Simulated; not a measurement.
# GeH2ClF (SMILES [F][GeH2][Cl]) at MP2/aug-cc-pVDZ

Aim: the vertical singlet–triplet gap of GeH2ClF at MP2/aug-cc-pVDZ, from 2 runs. 

The calculation is run with an electronic-structure code.

47 further runs of the same task are left out: 2 that didn't finish, 45 set aside as unsound or not needed.

## (1) The molecule

The species is GeH2ClF (5 atoms), meant as a singlet with charge 0. As SMILES, `[F][GeH2][Cl]`. The shape is that of a PBE0-D4/def2-TZVP optimisation.

Bond lengths: F1–Ge2 1.730 Å, Ge2–Cl3 2.133 Å, Ge2–H4 1.528 Å, Ge2–H5 1.528 Å. Angles: F1–Ge2–Cl3 106.4°, F1–Ge2–H4 107.1°, F1–Ge2–H5 107.1°, Cl3–Ge2–H4 109.1°, Cl3–Ge2–H5 109.1°, H4–Ge2–H5 117.4°.

## (2) The energy at MP2/aug-cc-pVDZ

The input, run.yaml:

```yaml
crystal:
  periodic: [false, false, false]
  atoms:
    - {symbol: F, position_ang: [-0.242000, -0.508000, 1.588600]}
    - {symbol: Ge, position_ang: [0.139900, -0.089200, -0.045500]}
    - {symbol: Cl, position_ang: [-1.390300, 1.244900, -0.698900]}
    - {symbol: H, position_ang: [0.067600, -1.375500, -0.867400]}
    - {symbol: H, position_ang: [1.474700, 0.654200, -0.018300]}
basis:
  gaussian: {orbitals: aug-cc-pVDZ}
total_charge: 0
correlation: {method: mp2, frozen_orbitals: {Cl: 5, F: 1, Ge: 9, H: 0}}
accuracy: high
```

Started as:

```
$ dft run run.yaml --threads 1 --pin off --max-ram 3480MiB --events-out events.jsonl --progress --plain --runs-dir runs
```

The log of the run:

```text
Warning: RAYON_NUM_THREADS=1 ignored (pool sized by the plan → 1); use --threads N
Functional definition: HF
  name "HF"
  exchange = exact_x
  correlation = 0
2113 factors; integrals over basis functions are off by at most 4.4e-9 eV
mean field evaluation 1: about -71714.7452 eV, gradient 2.9e1 eV
mean field evaluation 2: about -71714.7687 eV, gradient 2.9e1 eV
mean field evaluation 4: about -71716.5990 eV, gradient 1.9e0 eV
mean field evaluation 8: about -71716.6173 eV, gradient 1.2e-1 eV
mean field -71716.61742293 eV, -2635.5370790234 hartree, gradient 1.8e-8 eV, S^2 0.000000; 0 other end points of the search recorded, 0 dependent functions left out
15 core orbitals not correlated: weight in the atoms' cores, before any rotation towards them, 1.000 or more for the frozen orbitals, at most 0.000 for the correlated occupied ones
reference -71716.61742293 eV, -2635.5370790234 hartree; 15, 15 occupied and 74, 74 virtual orbitals, 2113 factors
second order -12.97817567 eV of doubles, -0.00000000 eV of singles
Total energy: -71729.59559859 eV, -2636.0140181822 hartree
```

Run time: 7.2 s. Hardware: 1 thread of Arm Neoverse V1, shared host; peak memory 0.34 GiB.

## (3) The triplet, same level

The input, job.yaml:

```yaml
crystal:
  periodic: [false, false, false]
  atoms:
    - {symbol: F, position_ang: [-0.242000, -0.508000, 1.588600]}
    - {symbol: Ge, position_ang: [0.139900, -0.089200, -0.045500]}
    - {symbol: Cl, position_ang: [-1.390300, 1.244900, -0.698900]}
    - {symbol: H, position_ang: [0.067600, -1.375500, -0.867400]}
    - {symbol: H, position_ang: [1.474700, 0.654200, -0.018300]}
basis:
  gaussian: {orbitals: aug-cc-pVDZ}
magnetization: {spin_polarized: true, initial_magnetization: 2}
correlation: {method: mp2, frozen_orbitals: {Cl: 5, F: 1, Ge: 9, H: 0}}
accuracy: high
```

Started as:

```
$ dft run job.yaml --threads 1 --pin off --max-ram 3480MiB --events-out events.jsonl --progress --plain --runs-dir runs
```

The log of the run, cut to the lines that bear on the results:

```text
Warning: RAYON_NUM_THREADS=1 ignored (pool sized by the plan → 1); use --threads N
[... 2 set-up lines as earlier in the session ...]
[...]
2113 factors; integrals over basis functions are off by at most 4.4e-9 eV
[...]
mean field -71709.38825244 eV, -2635.2714119080 hartree, gradient 2.0e-8 eV, S^2 2.013630; 13 other end points of the search recorded, 0 dependent functions left out
15 core orbitals not correlated: weight in the atoms' cores, before any rotation towards them, 1.000 or more for the frozen orbitals, at most 0.000 for the correlated occupied ones
reference -71709.38825244 eV, -2635.2714119080 hartree; 16, 14 occupied and 73, 75 virtual orbitals, 2113 factors
second order -12.63079936 eV of doubles, -0.00000000 eV of singles
Total energy: -71722.01905180 eV, -2635.7355852230 hartree
```

Run time: 63 s. Hardware: 1 thread of Arm Neoverse V1, shared host; peak memory 0.57 GiB.

## (4) Summary of results

Level: MP2/aug-cc-pVDZ, 15 core orbitals frozen.

| quantity | value |
| --- | --- |
| singlet: total energy | -2636.01402 Eh |
| singlet: correlation energy (15 core orbitals frozen) | -476.9 mEh |
| triplet: total energy | -2635.73559 Eh |
| triplet: correlation energy (15 core orbitals frozen) | -464.2 mEh |
| triplet: ⟨S²⟩ of the reference determinant | 2.014 |
| vertical energy of the triplet above the singlet | 7.577 eV |

What this shows: At this shape the triplet lies 7.58 eV (731 kJ/mol) above the singlet.
